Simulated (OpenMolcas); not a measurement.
# Ir³⁺ with 4 ligands (fluoride): CASSCF and CASPT2 levels and susceptibility

Aim: the ligand-field states of Ir³⁺ in this surrounding, its lowest levels with spin-orbit coupling and its magnetic susceptibility.

Method: state-averaged CASSCF and CASPT2, spin-orbit coupling by RASSI with atomic mean-field integrals. Code: OpenMolcas 26.06.

### 1 The system

| Quantity | Value |
| --- | --- |
| Species | Ir³⁺ (iridium, Z = 77, 74 electrons) |
| Basis | ANO-RCC-VDZP [7s6p4d2f], 115 functions with the ligands |
| Scalar Hamiltonian | DKH2, point nucleus |
| Inactive shells | 1s 2s 2p 3s 3p 3d 4s 4p 4d 4f 5s 5p of the metal, and all ligand shells |
| Active space | 6 electrons in 5 orbitals (5d) |
| Some configurations of this space | 5d⁶ |
| Orbitals | optimised for each spin and parity, averaged over all roots |

Outer shells as boxes (Hund's rule):

5d6
```
5d [↑↓][↑ ][↑ ][↑ ][↑ ]
```

Ir³⁺ is taken with 4 ligands (fluoride) in tetrahedron coordination (Td) at 1.91 Å. A charge of +0.25 e stands 3.2 Å behind each ligand. Ligand basis ANO-RCC-VDZP. The distances are assumed, not relaxed.

```xyz
5

Ir    0.0000    0.0000    0.0000
F     1.1027    1.1027    1.1027
F     1.1027   -1.1027   -1.1027
F    -1.1027    1.1027   -1.1027
F    -1.1027   -1.1027    1.1027
```

The work runs as a chain of OpenMolcas steps in one folder; each step below is one input file. Labels, J, g values, rates, χT and fits are worked out afterwards by a script from the matrices that RASSI stores.

### 2 Basis and integrals

Input file a.inp:

```
&GATEWAY
Coord
5

Ir 0.0 0.0 0.0
F 1.102739 1.102739 1.102739
F 1.102739 -1.102739 -1.102739
F -1.102739 1.102739 -1.102739
F -1.102739 -1.102739 1.102739
Basis=Ir.ANO-RCC-VDZP,F.ANO-RCC-VDZP
Group=NoSym
NoMove
AngMom=0.0 0.0 0.0
AMFI
RICD
XField
4 Angstrom 0
2.950260 2.950260 2.950260 0.250000
2.950260 -2.950260 -2.950260 0.250000
-2.950260 2.950260 -2.950260 0.250000
-2.950260 -2.950260 2.950260 0.250000
&SEWARD
```

The run is started by

```
$ OMP_NUM_THREADS=1 MOLCAS_MEM=2457 MOLCAS_PROJECT=a pymolcas a.inp > a.log
```

The program printed:

```text
Basis set label: IR.ANO-RCC...7S6P4D2F.

      Electronic valence basis set:
      ------------------
      Associated Effective Charge  77.000000 au
      Associated Actual Charge     77.000000 au
      Nuclear Model: Point charge

      Shell  nPrim  nBasis  Cartesian Spherical Contaminant
         s      24       7        X
         p      21       6        X
         d      15       4                 X
         f      11       2                 X
                  Relativistic Douglas-Kroll-Hess integrals:
                    - DKH order of Hamiltonian: 2
                    - DKH order of Properties : 0
                  Atomic mean-field integrals
```

### 3 Reference wave functions, quintets, 5 roots

Input file a.inp:

```
&RASSCF
FileOrb=start.orb
Symmetry=1
Spin=5
nActEl=6 0 0
Inactive=54
Ras2=5
CIRoot=5 5 1
SDav=5
CIMx=300
Iter=150 100
PrWF=0.3
OrbListing=Nothing
MaxOrb=0
LevShft=1.0
>>> COPY $Project.JobIph JOB001
```

The run is started by

```
$ OMP_NUM_THREADS=1 MOLCAS_MEM=2457 MOLCAS_PROJECT=a pymolcas a.inp > a.log
```

start.orb holds start orbitals that the driver prepared beforehand, or those of the step before.

The program printed (excerpt; [...] marks lines left out):

```text
[...]
      Number of active orbitals                  5
[...]
      Spin quantum number                      2.0
[...]
      Active orbitals                            5
[...]
      Number of CSFs                             5
      Number of root(s) required                 5
[...]
      Convergence after 16 iterations
[...]
      Natural orbitals and occupation numbers for root  1
      sym 1:   1.000000   1.000000   1.000000   1.000000   2.000000
      Natural orbitals and occupation numbers for root  2
      sym 1:   2.000000   1.000000   1.000000   1.000000   1.000000
      Natural orbitals and occupation numbers for root  3
      sym 1:   1.000000   1.000000   2.000000   1.000000   1.000000
::    RASSCF root number  1 Total energy: -18209.10504302
::    RASSCF root number  2 Total energy: -18209.10504302
::    RASSCF root number  3 Total energy: -18209.05249424
::    RASSCF root number  4 Total energy: -18209.05249424
::    RASSCF root number  5 Total energy: -18209.05249424
```

### 4 Reference wave functions, triplets, 45 roots

Input file a.inp:

```
&RASSCF
FileOrb=start.orb
Symmetry=1
Spin=3
nActEl=6 0 0
Inactive=54
Ras2=5
CIRoot=45 45 1
SDav=45
CIMx=300
Iter=150 100
PrWF=0.3
OrbListing=Nothing
MaxOrb=0
LevShft=1.0
>>> COPY $Project.JobIph JOB002
```

The program printed (excerpt; [...] marks lines left out):

```text
[...]
      Number of active orbitals                  5
[...]
      Spin quantum number                      1.0
[...]
      Active orbitals                            5
[...]
      Number of CSFs                            45
      Number of root(s) required                45
[...]
      Convergence after 10 iterations
[...]
      Natural orbitals and occupation numbers for root  1
      sym 1:   1.958738   0.057375   0.994261   1.007185   1.982441
      Natural orbitals and occupation numbers for root  2
      sym 1:   0.991444   1.009973   1.956263   0.058204   1.984114
      Natural orbitals and occupation numbers for root  3
      sym 1:   1.983586   1.002823   0.065083   0.997731   1.950777
::    RASSCF root number  1 Total energy: -18209.08119228
::    RASSCF root number  2 Total energy: -18209.08119228
::    RASSCF root number  3 Total energy: -18209.08119228
[...]
::    RASSCF root number 27 Total energy: -18208.97208882
::    RASSCF root number 28 Total energy: -18208.97113007
::    RASSCF root number 29 Total energy: -18208.97113007
::    RASSCF root number 30 Total energy: -18208.95902470
```

### 5 Reference wave functions, singlets, 50 roots

Input file a.inp:

```
&RASSCF
FileOrb=start.orb
Symmetry=1
Spin=1
nActEl=6 0 0
Inactive=54
Ras2=5
CIRoot=50 50 1
SDav=50
CIMx=300
Iter=150 100
PrWF=0.3
OrbListing=Nothing
MaxOrb=0
LevShft=1.0
>>> COPY $Project.JobIph JOB003
```

The program printed (excerpt; [...] marks lines left out):

```text
[...]
      Number of active orbitals                  5
[...]
      Spin quantum number                      0.0
[...]
      Active orbitals                            5
[...]
      Number of CSFs                            50
      Number of root(s) required                50
[...]
      Convergence after  9 iterations
[...]
      Natural orbitals and occupation numbers for root  1
      sym 1:   1.929831   0.826730   1.146776   0.143985   1.952678
      Natural orbitals and occupation numbers for root  2
      sym 1:   1.952678   0.584930   0.264885   1.267676   1.929831
      Natural orbitals and occupation numbers for root  3
      sym 1:   1.974056   0.956579   1.921707   0.101783   1.045875
::    RASSCF root number  1 Total energy: -18209.04868060
::    RASSCF root number  2 Total energy: -18209.04868060
::    RASSCF root number  3 Total energy: -18209.04183062
[...]
::    RASSCF root number 27 Total energy: -18208.93969475
::    RASSCF root number 28 Total energy: -18208.93547055
::    RASSCF root number 29 Total energy: -18208.91850313
::    RASSCF root number 30 Total energy: -18208.91039875
```

### 6 RASSI: spin-orbit coupling between the states

Input file a.inp:

```
&RASSI
NrOfJobIphs=3 5 45 50
1 2 3 4 5
1 2 3 4 5 6 7 8 9 10 11 12 13 14 15 16 17 18 19 20 21 22 23 24 25 26 27
28 29 30 31 32 33 34 35 36 37 38 39 40 41 42 43 44 45
1 2 3 4 5 6 7 8 9 10 11 12 13 14 15 16 17 18 19 20 21 22 23 24 25 26 27
28 29 30 31 32 33 34 35 36 37 38 39 40 41 42 43 44 45 46 47 48 49 50
IphNames
JOB001
JOB002
JOB003
EJob
SpinOrbit
DIPRint=1.0
SOCoupling=1000.0
Subsets=2
Property=9
'ANGMOM' 1 'ANGMOM' 2 'ANGMOM' 3 'MLTPL  1' 1 'MLTPL  1' 2 'MLTPL  1' 3
'AMFI' 1 'AMFI' 2 'AMFI' 3
SOProperty=3
'ANGMOM' 1 'ANGMOM' 2 'ANGMOM' 3
```

The run is started by

```
$ OMP_NUM_THREADS=1 MOLCAS_MEM=2457 MOLCAS_PROJECT=a pymolcas a.inp > a.log
```

The program printed (excerpt; [...] marks lines left out):

```text
SPIN-FREE ENERGIES:
  (Shifted by EMIN (a.u.) =     -18209.1050430170)
 SF State       Relative EMIN(au)   Rel lowest level(eV)    D:o, cm**(-1)
     1             0.0000000000        0.0000000000              0.0000
     2             0.0000000000        0.0000000000              0.0000
     6             0.0238507377        0.6490116349           5234.6319
     7             0.0238507377        0.6490116349           5234.6319
     8             0.0238507377        0.6490116349           5234.6319
     3             0.0525487800        1.4299251488          11533.1241
     4             0.0525487800        1.4299251488          11533.1241
     5             0.0525487800        1.4299251488          11533.1241
    51             0.0563624203        1.5336995876          12370.1214
    52             0.0563624203        1.5336995876          12370.1214
[...]
Eigenvalues of complex Hamiltonian:
   -----------------------------------
  (Shifted by EMIN (a.u.) =     -18209.1050430170)
 SO State       Relative EMIN(au)   Rel lowest level(eV)    D:o, cm**(-1)
     1            -0.0244976556        0.0000000000              0.0000
     2            -0.0229685031        0.0416103611            335.6102
     3            -0.0229685031        0.0416103611            335.6102
     4            -0.0222654488        0.0607414428            489.9128
     5            -0.0222654487        0.0607414436            489.9128
     6            -0.0222654488        0.0607414421            489.9128
     7            -0.0176441669        0.1864929294           1504.1669
     8            -0.0176441669        0.1864929289           1504.1669
     9            -0.0176441669        0.1864929286           1504.1669
    10            -0.0048675436        0.5341625602           4308.3116
    11             0.0128324144        1.0158029543           8193.0034
[...]
```

These steps took 66 s in all on 1 thread of Arm Neoverse V1, shared host.

States without spin-orbit coupling:

```tsv
state	degeneracy	E (cm-1)
5E	2	0
3T1	3	5235
5T2	3	11533
1E	2	12370
singlet	3	13874
triplet	3	14952
3E	2	15345
triplet	3	15728
3A1	1	19195
3A2	1	19387
1A1	1	19733
3E	2	21478
singlet	3	21830
1A2	1	23692
singlet	3	24017
triplet	3	24664
3T2	3	25935
1E	2	27685
3T1	3	27892
3T2	3	29180
3E	2	29390
3T2	3	32047
1T2	3	33899
1E	2	34162
```

With spin-orbit coupling:

| E (cm-1) | Degeneracy | Label | 2S+1 |
| --- | --- | --- | --- |
| 0.0 | 1 | A1 | 5 |
| 335.6 | 2 | E | 5 |
| 489.9 | 3 | T1 | 5 |
| 1504 | 3 | T2 | 5 |
| 4308 | 1 | A2 | 5 |
| 8193 | 3 | T2 | 3 |
| 8590 | 2 | E | 3 |
| 9396 | 3 | T2 | 3 |
| 10595 | 2 | E | 3 |
| 11104 | 3 | T1 | 3 |
| 11181 | 1 | A1 | 3 |
| 13261 | 3 | T1 | 5 |
| 13297 | 3 | T2 | 5 |
| 14521 | 1 | A1 | 5 |
| 15138 | 3 | T1 | 5 |
| 16147 | 2 | E | 5 |
| 17376 | 3 | T2 | 3 |
| 18521 | 2 | E | 3 |
| 18704 | 1 | A2 | 3 |
| 18716 | 3 | T1 | 3 |
| 19083 | 3 |  | 3 |
| 20027 | 3 | T2 | 3 |
| 20900 | 3 | T1 | 3 |
| 21760 | 3 | T1 | 3 |

The table of states holds 24 of 43 computed; the rest, higher up, is left out.

Powder χT (cm³ K/mol): 0.02 at 2 K, 0.05 at 5 K, 0.10 at 10 K, 0.21 at 20 K, 0.52 at 50 K, 1.05 at 100 K, 1.56 at 150 K, 1.98 at 200 K, 2.27 at 250 K, 2.48 at 300 K.

A ligand-field fit to the states below 45000 cm-1 gives 10Dq = -12031 cm-1, B = 691 cm-1 and C = 2894 cm-1 (C/B = 4.19), with a deviation of 671 cm-1.

The orbitals of the open shell are 80 to 90 % metal; the Mulliken charge of the metal is +1.81 e.

[end of part 1 of 2]
